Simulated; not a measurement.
# An Al vacancy in spinel ZnAl2O4, 55 atoms, charge −3, part 2 of 2

PAW. Earlier steps stand in the parts before.

### Step 4. Elastic band between the two sites

Contents of in.yaml:

```yaml
crystal:
  lattice:
    - [8.090807, 0.000000, 0.000000]
    - [0.000000, 8.090807, 0.000000]
    - [0.000000, 0.000000, 8.090807]
  atoms:
    - { symbol: Zn, position: [0.876099, 0.378321, 0.378155] }
    - { symbol: Zn, position: [0.378808, 0.875606, 0.378160] }
    - { symbol: Zn, position: [0.378803, 0.378328, 0.875437] }
    - { symbol: Zn, position: [0.125402, 0.124921, 0.124752] }
    - { symbol: Zn, position: [0.875791, 0.875307, 0.875140] }
    - { symbol: Zn, position: [0.622393, 0.621910, 0.124457] }
    - { symbol: Zn, position: [0.622385, 0.124622, 0.621738] }
    - { symbol: Zn, position: [0.125109, 0.621902, 0.621738] }
    - { symbol: Al, position: [0.500597, 0.000115, 0.999948] }
    - { symbol: Al, position: [0.749473, 0.251239, 0.999943] }
    - { symbol: Al, position: [0.749476, 0.000115, 0.251071] }
    - { symbol: Al, position: [0.000596, 0.500117, 0.999946] }
    - { symbol: Al, position: [0.251720, 0.748992, 0.999948] }
    - { symbol: Al, position: [0.000599, 0.000112, 0.499950] }
    - { symbol: Al, position: [0.256661, 0.256171, 0.500174] }
    - { symbol: Al, position: [0.256663, 0.500340, 0.256007] }
    - { symbol: Al, position: [0.500826, 0.256177, 0.256005] }
    - { symbol: Al, position: [0.744538, 0.744051, 0.499721] }
    - { symbol: Al, position: [0.251721, 0.000114, 0.748825] }
    - { symbol: Al, position: [0.744536, 0.499888, 0.743880] }
    - { symbol: Al, position: [0.000602, 0.748992, 0.251072] }
    - { symbol: Al, position: [0.000600, 0.251237, 0.748826] }
    - { symbol: Al, position: [0.500369, 0.744056, 0.743888] }
    - { symbol: O, position: [0.515966, 0.011904, 0.231535] }
    - { symbol: O, position: [0.739101, 0.235893, 0.235723] }
    - { symbol: O, position: [0.515965, 0.231701, 0.011732] }
    - { symbol: O, position: [0.739299, 0.014457, 0.014288] }
    - { symbol: O, position: [0.012385, 0.515484, 0.231533] }
    - { symbol: O, position: [0.236376, 0.738617, 0.235724] }
    - { symbol: O, position: [0.014941, 0.738819, 0.014291] }
    - { symbol: O, position: [0.232183, 0.515483, 0.011737] }
    - { symbol: O, position: [0.014941, 0.014455, 0.738650] }
    - { symbol: O, position: [0.236375, 0.235890, 0.738449] }
    - { symbol: O, position: [0.012386, 0.231697, 0.515315] }
    - { symbol: O, position: [0.232186, 0.011905, 0.515317] }
    - { symbol: O, position: [0.261211, 0.260725, 0.260557] }
    - { symbol: O, position: [0.479155, 0.478669, 0.235787] }
    - { symbol: O, position: [0.479155, 0.235964, 0.478500] }
    - { symbol: O, position: [0.236439, 0.478662, 0.478499] }
    - { symbol: O, position: [0.522041, 0.521561, 0.764097] }
    - { symbol: O, position: [0.739987, 0.739501, 0.739333] }
    - { symbol: O, position: [0.522042, 0.764260, 0.521391] }
    - { symbol: O, position: [0.764759, 0.521560, 0.521388] }
    - { symbol: O, position: [0.764823, 0.764338, 0.261446] }
    - { symbol: O, position: [0.986258, 0.985774, 0.261247] }
    - { symbol: O, position: [0.988814, 0.768528, 0.484580] }
    - { symbol: O, position: [0.769012, 0.988322, 0.484581] }
    - { symbol: O, position: [0.764820, 0.261611, 0.764168] }
    - { symbol: O, position: [0.988810, 0.484746, 0.768359] }
    - { symbol: O, position: [0.986255, 0.261414, 0.985604] }
    - { symbol: O, position: [0.769009, 0.484749, 0.988154] }
    - { symbol: O, position: [0.262097, 0.764337, 0.764171] }
    - { symbol: O, position: [0.485229, 0.988322, 0.768359] }
    - { symbol: O, position: [0.485230, 0.768529, 0.988157] }
    - { symbol: O, position: [0.261897, 0.985773, 0.985606] }
  symmetry: { detect: false }
kpoints:
  mp_grid: { grid: [1, 1, 1], shift: [0.25, 0.25, 0.25] }
hamiltonian:
  xc: pbesol
total_charge: -3
scf:
  occupations: { method: fermi_dirac, width: 0.01 }
neb:
  images: 5
  f_tol: 0.06
  max_iterations: 90
  relax_end_points: true
  final_atoms:
    - { symbol: Zn, position: [0.876099, 0.378321, 0.378155] }
    - { symbol: Zn, position: [0.378808, 0.875606, 0.378160] }
    - { symbol: Zn, position: [0.378803, 0.378328, 0.875437] }
    - { symbol: Zn, position: [0.125402, 0.124921, 0.124752] }
    - { symbol: Zn, position: [0.875791, 0.875307, 0.875140] }
    - { symbol: Zn, position: [0.622393, 0.621910, 0.124457] }
    - { symbol: Zn, position: [0.622385, 0.124622, 0.621738] }
    - { symbol: Zn, position: [0.125109, 0.621902, 0.621738] }
    - { symbol: Al, position: [0.500597, 0.000115, 0.999948] }
    - { symbol: Al, position: [0.749473, 0.251239, 0.999943] }
    - { symbol: Al, position: [0.749476, 0.000115, 0.251071] }
    - { symbol: Al, position: [0.000596, 0.500117, 0.999946] }
    - { symbol: Al, position: [0.251720, 0.748992, 0.999948] }
    - { symbol: Al, position: [0.000599, 0.000112, 0.499950] }
    - { symbol: Al, position: [0.500000, 0.500000, 0.500000] }
    - { symbol: Al, position: [0.256663, 0.500340, 0.256007] }
    - { symbol: Al, position: [0.500826, 0.256177, 0.256005] }
    - { symbol: Al, position: [0.744538, 0.744051, 0.499721] }
    - { symbol: Al, position: [0.251721, 0.000114, 0.748825] }
    - { symbol: Al, position: [0.744536, 0.499888, 0.743880] }
    - { symbol: Al, position: [0.000602, 0.748992, 0.251072] }
    - { symbol: Al, position: [0.000600, 0.251237, 0.748826] }
    - { symbol: Al, position: [0.500369, 0.744056, 0.743888] }
    - { symbol: O, position: [0.515966, 0.011904, 0.231535] }
    - { symbol: O, position: [0.739101, 0.235893, 0.235723] }
    - { symbol: O, position: [0.515965, 0.231701, 0.011732] }
    - { symbol: O, position: [0.739299, 0.014457, 0.014288] }
    - { symbol: O, position: [0.012385, 0.515484, 0.231533] }
    - { symbol: O, position: [0.236376, 0.738617, 0.235724] }
    - { symbol: O, position: [0.014941, 0.738819, 0.014291] }
    - { symbol: O, position: [0.232183, 0.515483, 0.011737] }
    - { symbol: O, position: [0.014941, 0.014455, 0.738650] }
    - { symbol: O, position: [0.236375, 0.235890, 0.738449] }
    - { symbol: O, position: [0.012386, 0.231697, 0.515315] }
    - { symbol: O, position: [0.232186, 0.011905, 0.515317] }
    - { symbol: O, position: [0.261211, 0.260725, 0.260557] }
    - { symbol: O, position: [0.479155, 0.478669, 0.235787] }
    - { symbol: O, position: [0.479155, 0.235964, 0.478500] }
    - { symbol: O, position: [0.236439, 0.478662, 0.478499] }
    - { symbol: O, position: [0.522041, 0.521561, 0.764097] }
    - { symbol: O, position: [0.739987, 0.739501, 0.739333] }
    - { symbol: O, position: [0.522042, 0.764260, 0.521391] }
    - { symbol: O, position: [0.764759, 0.521560, 0.521388] }
    - { symbol: O, position: [0.764823, 0.764338, 0.261446] }
    - { symbol: O, position: [0.986258, 0.985774, 0.261247] }
    - { symbol: O, position: [0.988814, 0.768528, 0.484580] }
    - { symbol: O, position: [0.769012, 0.988322, 0.484581] }
    - { symbol: O, position: [0.764820, 0.261611, 0.764168] }
    - { symbol: O, position: [0.988810, 0.484746, 0.768359] }
    - { symbol: O, position: [0.986255, 0.261414, 0.985604] }
    - { symbol: O, position: [0.769009, 0.484749, 0.988154] }
    - { symbol: O, position: [0.262097, 0.764337, 0.764171] }
    - { symbol: O, position: [0.485229, 0.988322, 0.768359] }
    - { symbol: O, position: [0.485230, 0.768529, 0.988157] }
    - { symbol: O, position: [0.261897, 0.985773, 0.985606] }
```

Started as:

```
> dft run in.yaml --threads 8 --pin off --max-ram 118750MiB --runs-dir r --events-out ev --progress --plain --backend cuda --devices 0,
```

The log of this run was not kept. Its report gave:

```
                           item            value
                    plane waves            10395
                       k points                1
                          bands              223
                      electrons              336
SCF iterations of the last step                6
               free energy (eV)      -52095.6026
        E at zero smearing (eV)      -52095.6026
              Fermi energy (eV)            9.849
           largest force (eV/Å)  0.020 on atom 3
```

Run time: 52 s. Hardware: 1 × NVIDIA GB300 Max-Q with 8 threads of Arm Neoverse-V2, shared host; peak host memory 2.3 GiB.

Images of the final band:

```
image  path (Å)  energy (eV)  Al15: x      y  z (Å)
    0      0.00        0.000    2.077  2.073  4.047
    1      0.62        0.697    2.357  2.353  4.258
    2      1.24        1.553    2.697  2.694  4.548
    3      1.85        1.180    3.037  3.033  4.795
    4      2.47        1.564    3.373  3.369  4.551
    5      3.09        0.721    3.716  3.712  4.259
    6      3.71        0.015    4.000  3.996  4.046
```

At the highest image the nearest atoms to Al15 are O38 at 1.71 Å, O39 at 1.71 Å, O40 at 1.79 Å, O33 at 2.41 Å, O37 at 2.62 Å.

The barrier read from these images is 1.56 eV, at the single k point (¼, ¼, ¼) in a cell of 55 atoms.

### Step 5. HSE06 on the same atoms

Contents of in.yaml:

```yaml
crystal:
  lattice:
    - [8.090807, 0.000000, 0.000000]
    - [0.000000, 8.090807, 0.000000]
    - [0.000000, 0.000000, 8.090807]
  atoms:
    - { symbol: Zn, position: [0.873762, 0.374852, 0.378161] }
    - { symbol: Zn, position: [0.375331, 0.873284, 0.378161] }
    - { symbol: Zn, position: [0.366497, 0.366019, 0.905624] }
    - { symbol: Zn, position: [0.126912, 0.126433, 0.126091] }
    - { symbol: Zn, position: [0.876703, 0.876225, 0.870022] }
    - { symbol: Zn, position: [0.621005, 0.620526, 0.128324] }
    - { symbol: Zn, position: [0.638980, 0.116711, 0.625540] }
    - { symbol: Zn, position: [0.117189, 0.638502, 0.625540] }
    - { symbol: Al, position: [0.502131, 0.997945, 0.999292] }
    - { symbol: Al, position: [0.754806, 0.249060, 0.998424] }
    - { symbol: Al, position: [0.750306, 0.999568, 0.249688] }
    - { symbol: Al, position: [0.998423, 0.501653, 0.999292] }
    - { symbol: Al, position: [0.249539, 0.754328, 0.998424] }
    - { symbol: Al, position: [0.006598, 0.006120, 0.496829] }
    - { symbol: Al, position: [0.416907, 0.416429, 0.562424] }
    - { symbol: Al, position: [0.251782, 0.496178, 0.251886] }
    - { symbol: Al, position: [0.496657, 0.251304, 0.251886] }
    - { symbol: Al, position: [0.742587, 0.742109, 0.496150] }
    - { symbol: Al, position: [0.255978, 0.010521, 0.738657] }
    - { symbol: Al, position: [0.750704, 0.497813, 0.744160] }
    - { symbol: Al, position: [0.000046, 0.749827, 0.249688] }
    - { symbol: Al, position: [0.010999, 0.255500, 0.738657] }
    - { symbol: Al, position: [0.498291, 0.750226, 0.744160] }
    - { symbol: O, position: [0.515874, 0.010209, 0.232229] }
    - { symbol: O, position: [0.740018, 0.234005, 0.230883] }
    - { symbol: O, position: [0.523116, 0.230363, 0.011549] }
    - { symbol: O, position: [0.739365, 0.011453, 0.011943] }
    - { symbol: O, position: [0.010687, 0.515396, 0.232229] }
    - { symbol: O, position: [0.234484, 0.739540, 0.230883] }
    - { symbol: O, position: [0.011931, 0.738887, 0.011943] }
    - { symbol: O, position: [0.230841, 0.522637, 0.011549] }
    - { symbol: O, position: [0.018548, 0.018070, 0.741418] }
    - { symbol: O, position: [0.246766, 0.246287, 0.739031] }
    - { symbol: O, position: [0.988093, 0.228346, 0.518107] }
    - { symbol: O, position: [0.228824, 0.987614, 0.518107] }
    - { symbol: O, position: [0.270833, 0.270355, 0.234067] }
    - { symbol: O, position: [0.481826, 0.481348, 0.251793] }
    - { symbol: O, position: [0.507900, 0.245485, 0.478609] }
    - { symbol: O, position: [0.245963, 0.507422, 0.478609] }
    - { symbol: O, position: [0.505686, 0.505208, 0.744417] }
    - { symbol: O, position: [0.733477, 0.732999, 0.741734] }
    - { symbol: O, position: [0.518171, 0.751485, 0.520480] }
    - { symbol: O, position: [0.751963, 0.517693, 0.520480] }
    - { symbol: O, position: [0.763447, 0.762968, 0.258629] }
    - { symbol: O, position: [0.985635, 0.985157, 0.258487] }
    - { symbol: O, position: [0.979874, 0.765735, 0.482307] }
    - { symbol: O, position: [0.766214, 0.979396, 0.482307] }
    - { symbol: O, position: [0.764583, 0.264624, 0.766773] }
    - { symbol: O, position: [0.988348, 0.489487, 0.765677] }
    - { symbol: O, position: [0.988309, 0.266042, 0.982692] }
    - { symbol: O, position: [0.763543, 0.486620, 0.983896] }
    - { symbol: O, position: [0.265103, 0.764104, 0.766773] }
    - { symbol: O, position: [0.489965, 0.987870, 0.765677] }
    - { symbol: O, position: [0.487098, 0.763065, 0.983896] }
    - { symbol: O, position: [0.266521, 0.987831, 0.982692] }
  symmetry: { detect: false }
kpoints:
  mp_grid: { grid: [1, 1, 1], shift: [0.25, 0.25, 0.25] }
hamiltonian:
  xc: hse06
total_charge: -3
scf:
  occupations: { method: fermi_dirac, width: 0.01 }
output:
  forces: true
  eigenvalues: true
  populations: true
  charged_corrections: { epsilon: 8.5 }
  eigenstates: { kpoints: [[0.25, 0.25, 0.25]], e_range: [-6.0, 6.0], localisation: true }
```

Started as:

```
> dft run in.yaml --threads 8 --pin off --max-ram 118750MiB --runs-dir r --events-out ev --progress --plain --backend cuda --devices 0,
```

From the report of the run (the log itself wasn't saved):

| item | value |
| --- | --- |
| plane waves | 10395 |
| k points | 1 |
| bands | 223 |
| electrons | 336 |
| SCF iterations | 18 |
| outer exchange loops | 2 |
| free energy (eV) | -52807.6872 |
| E at zero smearing (eV) | -52807.6872 |
| Fermi energy (eV) | 9.640 |
| largest force (eV/Å) | 0.350 on atom 38 |
| monopole term (eV) | 2.673 |

Wall time 12 s (1 × NVIDIA GB300 Max-Q with 8 threads of Arm Neoverse-V2, shared host); peak host memory 2.7 GiB.

Top filled level 6.528 eV, lowest empty level 12.752 eV: 6.22 eV apart at the single k point (¼, ¼, ¼).

Frontier states and how far they spread:

```
level (eV)  spin  filling  atoms sharing it  main element  its share  largest atom
     -0.57  both     2.00              13.4             O       0.87    O37 (0.16)
     -0.44  both     2.00               8.2             O       0.91    O42 (0.20)
     -0.41  both     2.00              10.1             O       0.89    O37 (0.25)
     -0.24  both     2.00               5.3             O       0.91    O36 (0.40)
      0.00  both     2.00               6.1             O       0.89    O34 (0.26)
      6.22  both     0.00              44.1             O       0.59             –
```

### Step 6. Outcome

The summary covers parts 1 to 2.

```
                   level         time  top filled to lowest empty (eV)
      PBEsol, relaxation  4.6 s (GPU)                             4.43
                   HSE06   12 s (GPU)                             6.42
HSE06, at the band's top   12 s (GPU)                             6.22
```

| quantity | value |
| --- | --- |
| relaxation | 5 recorded steps, 3.31 eV gained |
| largest shift | 0.27 Å (O40) |
| barrier forwards, backwards | 1.56, 1.55 eV |
| jump | Al by 2.72 Å |
| band iterations | 13 |
| top less start by HSE06 | 1.68 eV |

Relaxation gains 3.31 eV, with shifts up to 0.27 Å (O40). The PBEsol barrier is 1.56 eV forwards and 1.55 eV back, about 60 times kT at 300 K, without charge corrections. The cell's size and k points aren't converged for it. The top is a first-order saddle. On the same two geometries HSE06 gives 1.68 eV. At the same k points, PBEsol gives a spacing 1.99 eV smaller than the 6.42 eV of HSE06. In a defect cell this spacing can involve defect levels, so it need not be the gap.
